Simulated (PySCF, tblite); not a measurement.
# C₄H₁₁AlOSi: geometry, infrared bands and NMR shifts

Aim: predict the infrared bands and NMR shifts of C₄H₁₁AlOSi (`C[O+]([SiH3])[Al@H-]1[CH]=C[CH2]1`).

Programs: tblite 0.8.0 and PySCF 2.14.0, with density-fitted response routines of our own. Each step states its level of theory. These are calculated values for one molecule in the gas phase, unless marked as measured. Atoms count from 0, in the outputs and in this text.

**1. The molecule as given**

18 atoms, charge 0, multiplicity 1; geometry from: force field or distance geometry start.

Bonds of the start (Å): C0–O1 1.42, O1–Si2 1.74, O1–Al3 1.85, Al3–C4 1.95, C4–C5 1.39, C5–C6 1.51, C6–Al3 1.82, C0–H7 1.12, C0–H8 1.12, C0–H9 1.10, Si2–H10 1.47, Si2–H11 1.48, Si2–H12 1.47, Al3–H13 1.61, C4–H14 1.09, C5–H15 1.08, C6–H16 1.11, C6–H17 1.11.

**2. Optimising the geometry with GFN2-xTB**

The job: settings as JSON, then the geometry in Å.

```
{"job": {"kind": "relax", "xc": "GFN2-xTB", "basis": "xTB"}, "charge": 0, "multiplicity": 1}
C      1.563800     1.451700     0.347600
O      0.873700     0.490600    -0.440000
Si     2.014000    -0.763400    -0.853600
Al    -0.419700    -0.338600     0.596000
C     -2.025500     0.745900     0.780200
C     -2.830000     0.001800    -0.073300
C     -1.772000    -1.030300    -0.404700
H      2.027400     1.039000     1.277100
H      0.856200     2.260200     0.646800
H      2.340900     1.953200    -0.251800
H      3.081600    -0.186900    -1.675300
H      1.326100    -1.799800    -1.652500
H      2.589500    -1.366100     0.358000
H      0.047200    -1.155900     1.898600
H     -2.201700     1.659000     1.349800
H     -3.858100     0.116000    -0.377200
H     -2.084000    -2.037600    -0.051200
H     -1.538400    -1.032700    -1.486000
```

Command:

```sh
> OMP_NUM_THREADS=1 python probes_run.py task.json out
```

The driver reads the jobs from task.json and runs them one after another.

What it wrote:

```text
step      E/eV     max force
  0    -569.79672    5.543
  1    -570.51632    2.314
  2    -570.91256    1.953
  3    -571.34375    1.805
  4    -571.54836    1.415
  5    -571.71137    0.858
  6    -571.79717    0.724
  7    -571.86498    0.659
  8    -571.90710    0.476
  9    -571.93869    0.454
 10    -571.96883    0.407
 11    -571.99081    0.396
 12    -572.00806    0.385
 13    -572.02401    0.333
 14    -572.04009    0.339
 15    -572.05430    0.265
 16    -572.06573    0.242
 17    -572.07555    0.230
 18    -572.08419    0.216
 19    -572.09099    0.206
 20    -572.09563    0.136
 21    -572.09840    0.125
 22    -572.10038    0.119
 23    -572.10234    0.115
 24    -572.10437    0.108
 25    -572.10647    0.106
 26    -572.10867    0.122
 27    -572.11103    0.113
 28    -572.11345    0.121
 29    -572.11545    0.094
 30    -572.11664    0.069
 31    -572.11738    0.084
 32    -572.11820    0.088
 33    -572.11949    0.093
 34    -572.12150    0.112
 35    -572.12408    0.114
 36    -572.12656    0.107
 37    -572.12838    0.100
 38    -572.12966    0.074
 39    -572.13069    0.080
 40    -572.13156    0.077
 41    -572.13234    0.080
 42    -572.13316    0.083
 43    -572.13404    0.068
 44    -572.13487    0.060
 45    -572.13562    0.058
 46    -572.13650    0.085
 47    -572.13783    0.101
 48    -572.13966    0.111
 49    -572.14165    0.121
 50    -572.14353    0.098
 51    -572.14551    0.097
 52    -572.14806    0.117
 53    -572.15131    0.118
 54    -572.15444    0.142
 55    -572.15672    0.131
 56    -572.15774    0.143
 57    -572.15988    0.100
 58    -572.16154    0.107
 59    -572.16427    0.102
 60    -572.16655    0.122
 61    -572.16886    0.152
 62    -572.17215    0.136
 63    -572.17548    0.133
 64    -572.17825    0.143
 65    -572.17893    0.180
 66    -572.18153    0.068
 67    -572.18220    0.046
 68    -572.18279    0.061
 69    -572.18327    0.071
 70    -572.18420    0.079
 71    -572.18530    0.085
 72    -572.18667    0.083
 73    -572.18820    0.092
 74    -572.18947    0.117
 75    -572.19169    0.114
 76    -572.19408    0.125
 77    -572.19844    0.136
 78    -572.20093    0.168
 79    -572.20476    0.174
 80    -572.20782    0.152
 81    -572.20968    0.205
 82    -572.21120    0.099
 83    -572.21199    0.063
 84    -572.21270    0.054
 85    -572.21317    0.058
 86    -572.21392    0.066
 87    -572.21473    0.070
 88    -572.21597    0.086
 89    -572.21750    0.096
 90    -572.21909    0.082
 91    -572.22019    0.058
 92    -572.22075    0.057
 93    -572.22107    0.057
 94    -572.22131    0.066
 95    -572.22167    0.052
 96    -572.22206    0.048
 97    -572.22241    0.045
 98    -572.22277    0.043
 99    -572.22323    0.044
100    -572.22378    0.046
101    -572.22430    0.046
102    -572.22472    0.038
103    -572.22504    0.036
104    -572.22528    0.031
105    -572.22550    0.028
106    -572.22573    0.028
107    -572.22592    0.029
108    -572.22608    0.030
109    -572.22625    0.029
110    -572.22643    0.023
111    -572.22660    0.028
112    -572.22673    0.025
113    -572.22685    0.025
114    -572.22700    0.035
115    -572.22725    0.040
116    -572.22758    0.045
117    -572.22790    0.040
118    -572.22816    0.038
119    -572.22841    0.040
120    -572.22870    0.038
121    -572.22904    0.034
122    -572.22939    0.038
123    -572.22972    0.043
124    -572.23002    0.044
125    -572.23031    0.038
126    -572.23058    0.027
127    -572.23079    0.023
128    -572.23091    0.021
129    -572.23098    0.021
130    -572.23104    0.019
131    -572.23114    0.020
132    -572.23128    0.023
133    -572.23146    0.028
134    -572.23164    0.029
135    -572.23180    0.029
136    -572.23195    0.025
137    -572.23205    0.021
138    -572.23212    0.014
139    -572.23216    0.012
140    -572.23219    0.013
141    -572.23223    0.013
142    -572.23226    0.015
143    -572.23229    0.017
144    -572.23232    0.015
145    -572.23236    0.016
146    -572.23243    0.021
147    -572.23250    0.023
148    -572.23259    0.019
149    -572.23267    0.020
150    -572.23275    0.019
151    -572.23284    0.020
152    -572.23292    0.022
153    -572.23299    0.024
154    -572.23306    0.021
155    -572.23313    0.024
156    -572.23319    0.025
157    -572.23323    0.012
158    -572.23326    0.013
159    -572.23329    0.013
160    -572.23331    0.017
161    -572.23333    0.015
162    -572.23336    0.012
163    -572.23338    0.010
164    -572.23340    0.010
```

Step by step: (not every step is listed)

```
step  energy from step 0 (eV)  largest force (eV/Å)
   0                   0.0000                5.5434
   1                  -0.7196                2.3140
   2                  -1.1158                1.9532
   3                  -1.5470                1.8055
   4                  -1.7516                1.4148
   5                  -1.9146                0.8584
   6                  -2.0005                0.7237
   7                  -2.0683                0.6589
   8                  -2.1104                0.4758
  23                  -2.3056                0.1147
  38                  -2.3329                0.0744
  53                  -2.3546                0.1181
  68                  -2.3861                0.0606
  83                  -2.4153                0.0625
  98                  -2.4260                0.0428
 113                  -2.4301                0.0255
 128                  -2.4342                0.0206
 143                  -2.4356                0.0173
 158                  -2.4365                0.0135
 159                  -2.4366                0.0131
 160                  -2.4366                0.0169
 161                  -2.4366                0.0147
 162                  -2.4366                0.0120
 163                  -2.4367                0.0105
 164                  -2.4367                0.0099
```

Close pairs (by a distance rule), those that changed most:

```
   bond  before (Å)  after (Å)  change (Å)
 Al3–C5       2.525      2.327      -0.197
 Al3–C6       1.819      2.006      +0.187
 O1–Al3       1.853      1.977      +0.124
 O1–Si2       1.745      1.664      -0.080
  C4–C5       1.389      1.346      -0.043
Al3–H13       1.607      1.566      -0.041
 Al3–C4       1.946      1.985      +0.038
Si2–H11       1.478      1.448      -0.030
```

The end geometry stands in the next job.

**3. Vibrational analysis with GFN2-xTB**

The job: settings as JSON, then the geometry in Å.

```
{"job": {"kind": "ir", "xc": "GFN2-xTB", "basis": "xTB"}, "charge": 0, "multiplicity": 1}
C      1.632719     1.144209     0.843380
O      1.127388     0.015077     0.164783
Si     1.971137    -0.633492    -1.114964
Al    -0.623211    -0.377739     0.996294
C     -1.839092     1.061923     0.372820
C     -2.430557     0.118161    -0.383207
C     -1.849677    -1.282371    -0.307855
H      2.615529     0.931471     1.266182
H      0.932288     1.379769     1.649589
H      1.702581     1.999089     0.169593
H      2.021565     0.397418    -2.152093
H      1.185245    -1.808834    -1.428139
H      3.316688    -0.912485    -0.608158
H     -0.000957    -0.760759     2.381132
H     -2.239579     2.072699     0.370240
H     -3.276586     0.293863    -1.042958
H     -2.596826    -1.959355     0.126633
H     -1.657414    -1.672326    -1.314928
```

What it wrote:

```text
mode    cm-1     km/mol
  1      47.2      0.36
  2      60.4      2.01
  3      99.9      0.74
  4     115.0      1.81
  5     141.5      0.18
  6     154.8      0.73
  7     216.6      4.17
  8     221.9      3.18
  9     292.8      0.92
 10     313.9     13.80
 11     452.6      2.95
 12     490.0     69.39
 13     525.2    101.21
 14     576.5     74.84
 15     582.6     18.40
 16     601.1     60.47
 17     632.1    501.84
 18     714.3     63.86
 19     726.4    184.53
 20     729.9     13.29
 21     733.7     80.55
 22     771.7    245.99
 23     803.5    169.46
 24     929.2      2.41
 25     958.5     25.19
 26    1062.9     14.66
 27    1066.2     34.20
 28    1071.2     71.80
 29    1127.1      2.41
 30    1130.8     11.51
 31    1168.9      0.86
 32    1274.7      1.21
 33    1403.4     12.15
 34    1453.3      7.60
 35    1460.0      3.34
 36    1467.7      2.59
 37    1551.2     17.23
 38    1691.5    619.23
 39    2257.0    310.46
 40    2275.2    141.87
 41    2403.9    178.36
 42    2866.6     90.81
 43    2897.9     81.57
 44    2947.4      6.33
 45    2954.4    124.34
 46    2978.7    179.74
 47    2982.4     61.30
 48    2987.4     21.70
```

The strongest bands and the atoms that carry them (share of the mass-weighted mode):

```
cm⁻¹  km/mol                         atoms
 632   501.8                      H13 56 %
 726   184.5  H11 57 %, H10 21 %, H12 12 %
 772   246.0  H12 44 %, H10 35 %, H11 13 %
 804   169.5            H12 43 %, H10 41 %
1692   619.2                      H13 96 %
2257   310.5            H12 78 %, H10 18 %
2404   178.4                      H11 97 %
2979   179.7            H14 67 %, H15 19 %
```

**4. Shielding tensors: PBE0/pcSseg-1**

Same as in step 3 but for these lines:

```diff
@@ -1,2 +1,2 @@
-{"job": {"kind": "ir", "xc": "GFN2-xTB", "basis": "xTB"}, "charge": 0, "multiplicity": 1}
+{"job": {"kind": "nmr", "xc": "PBE0", "basis": "pcSseg-1"}, "charge": 0, "multiplicity": 1}
 C      1.632719     1.144209     0.843380
```

With the program's defaults for keys left out, this is: GIAO PBE0/pcSseg-1 NMR shielding, non-relativistic, gas phase.

What it wrote:

```text
coarse grid: 15504 points
cycle   1  E = -765.4421747178  dE =  6.818e-01  |g| = 6.809e-01  |ddm| = 3.719e+00
cycle   2  E = -765.3615311132  dE =  8.064e-02  |g| = 9.238e-01  |ddm| = 1.347e+00
cycle   3  E = -765.5465740498  dE = -1.850e-01  |g| = 8.597e-02  |ddm| = 8.338e-01
cycle   4  E = -765.5476351133  dE = -1.061e-03  |g| = 4.224e-02  |ddm| = 9.716e-02
cycle   5  E = -765.5480406650  dE = -4.056e-04  |g| = 8.017e-03  |ddm| = 4.097e-02
cycle   6  E = -765.5480545032  dE = -1.384e-05  |g| = 2.656e-03  |ddm| = 9.688e-03
cycle   7  E = -765.5480560332  dE = -1.530e-06  |g| = 1.021e-03  |ddm| = 3.133e-03
final grid: 138952 points
cycle   8  E = -765.5987221763  dE = -2.219e-05  |g| = 1.055e-02  |ddm| = 2.239e-02
cycle   9  E = -765.5987023839  dE =  1.979e-05  |g| = 1.469e-02  |ddm| = 1.704e-02
cycle  10  E = -765.5987447007  dE = -4.232e-05  |g| = 1.267e-03  |ddm| = 9.904e-03
cycle  11  E = -765.5987450455  dE = -3.447e-07  |g| = 1.700e-04  |ddm| = 1.134e-03
cycle  12  E = -765.5987450512  dE = -5.743e-09  |g| = 7.275e-05  |ddm| = 2.322e-04
cycle  13  E = -765.5987450524  dE = -1.158e-09  |g| = 3.268e-05  |ddm| = 9.127e-05
cycle  14  E = -765.5987450526  dE = -2.574e-10  |g| = 7.904e-06  |ddm| = 3.361e-05
converged SCF energy = -765.5987450526

GIAO shielding tensors (ppm)
atom      isotropic    diamagn.    paramagn.     s11        s22        s33       span
  0 C      130.826     243.501    -112.676    101.302    110.180    180.994     79.692
  1 O      341.339     403.722     -62.383    311.211    351.605    361.200     49.988
  2 Si     368.381     880.448    -512.067    326.167    328.887    450.089    123.922
  3 Al     407.564     796.266    -388.702    365.182    399.807    457.702     92.520
  4 C       31.595     257.362    -225.767    -87.098     24.650    157.233    244.332
  5 C       15.512     259.781    -244.269   -116.293     15.994    146.836    263.130
  6 C      162.612     251.961     -89.349    140.814    155.862    191.160     50.346
  7 H       28.092      28.303      -0.211     24.030     25.581     34.665     10.635
  8 H       26.850      28.827      -1.977     22.288     26.071     32.190      9.903
  9 H       28.083      29.321      -1.238     24.645     25.222     34.382      9.736
 10 H       26.807      29.834      -3.027     23.573     24.976     31.872      8.298
 11 H       26.387      30.403      -4.016     22.072     26.670     30.418      8.345
 12 H       26.813      29.063      -2.250     23.534     25.020     31.885      8.351
 13 H       26.705      29.992      -3.287     23.049     25.305     31.761      8.712
 14 H       25.009      32.364      -7.355     22.351     25.966     26.710      4.359
 15 H       23.262      31.204      -7.942     21.504     22.946     25.337      3.833
 16 H       30.252      30.918      -0.666     26.816     28.228     35.711      8.895
 17 H       30.335      32.912      -2.577     27.405     28.761     34.839      7.434
```

It took 30 s on 1 thread of Arm Neoverse V1, shared host; peak memory 0.85 GiB.

Shifts follow as δ = σ(reference) − σ, with reference shieldings (ppm) from runs at the same level and on the same kind of geometry: ¹H TMS 31.72, ¹³C TMS 186.9, ²⁹Si TMS 349.2, ¹⁷O H2O 336.1, ²⁷Al AlH4- 490.0. The references are single molecules in the gas phase, so shifts against H2O, NH3, PH3, H3PO4 or CFCl3 are not on the usual liquid scales and can be off by tens of ppm. Shifts against hydride references such as AlH4− lie on their own scale. Atoms listed in one row are averaged.

```
        atoms                                                      environment  σ (ppm)  δ (ppm)
           C5                                                        alkene CH     15.5    171.4
           C4                                                        alkene CH     31.6    155.3
           C0                                        methyl carbon bonded to O    130.8     56.1
           C6                                     allylic sp3 CH2 bonded to Al    162.6     24.3
          H15                                         hydrogen on an alkene CH    23.26     8.45
          H14                                         hydrogen on an alkene CH    25.01     6.71
H10, H11, H12                                hydrogen on a silicon bonded to O    26.67     5.05
          H13  hydrogen on an aluminium bonded to 2 C, O, in a 4-membered ring    26.70     5.01
   H7, H8, H9                          hydrogen on a methyl carbon bonded to O    27.67     4.04
          H16                      hydrogen on an allylic sp3 CH2 bonded to Al    30.25     1.47
          H17                      hydrogen on an allylic sp3 CH2 bonded to Al    30.34     1.38
           O1                                   donor oxygen of a Lewis adduct    341.3     -5.3
          Si2                                         silicon bonded to O, 3 H    368.4    -19.2
          Al3              aluminium bonded to 2 C, O, H, in a 4-membered ring    407.6     82.4
```

The run also stored atomic charges by several schemes (e):

```
atoms  Mulliken    IAO  Hirshfeld  ESP fit
   C0     -0.02  -0.20      -0.01    -0.19
   O1     -0.76  -0.57      -0.13    -0.27
  Si2      0.70   0.86       0.44     0.57
  Al3      0.90   0.76       0.37     0.80
   C4     -0.41  -0.52      -0.24    -0.75
   C5     -0.21  -0.12      -0.06     0.32
   C6     -0.54  -0.63      -0.25    -0.90
```

Mayer bond orders: C0–O1 0.81, O1–Si2 0.75, O1–Al3 0.27, Al3–C4 0.81, C4–C5 1.80, C5–C6 0.97, C6–Al3 0.80.

Ring of atoms Al3, C4, C5, C6: NICS(0) -1.9, NICS(1) -3.1, NICS(1)zz 0.2 ppm (means of both faces).

**5. What came out**

| quantity | value |
| --- | --- |
| strongest single infrared mode (GFN2-xTB) | 1692 cm⁻¹, 619 km/mol |
| zero-point energy (GFN2-xTB) | 80.6 kcal/mol |
| ¹³C shifts against TMS (PBE0/pcSseg-1) | 171.4, 155.3, 56.1, 24.3 ppm |
| ¹H shifts against TMS (PBE0/pcSseg-1, means over atoms taken as alike) | 8.45, 6.71, 5.05, 5.01, 4.04, 1.47, 1.38 ppm |
| ¹⁷O shifts against H2O (PBE0/pcSseg-1) | -5.3 ppm |
| ²⁹Si shifts against TMS (PBE0/pcSseg-1) | -19.2 ppm |
| ²⁷Al shifts against AlH4- (PBE0/pcSseg-1) | 82.4 ppm |

In words: Over 164 steps the energy fell by 2.437 eV; of the close pairs, Al3–C5 changed most, 2.525 to 2.327 Å. No mode is imaginary among the 48: a minimum at this level. The strongest single mode, at 1692 cm⁻¹, moves mainly H13. GFN2-xTB is a fitted tight-binding method: band positions and strengths are rough. Its intensities can rank the bands wrongly. At PBE0/pcSseg-1: Shielding is most anisotropic at C5 (span 263 ppm, paramagnetic term -244 ppm).
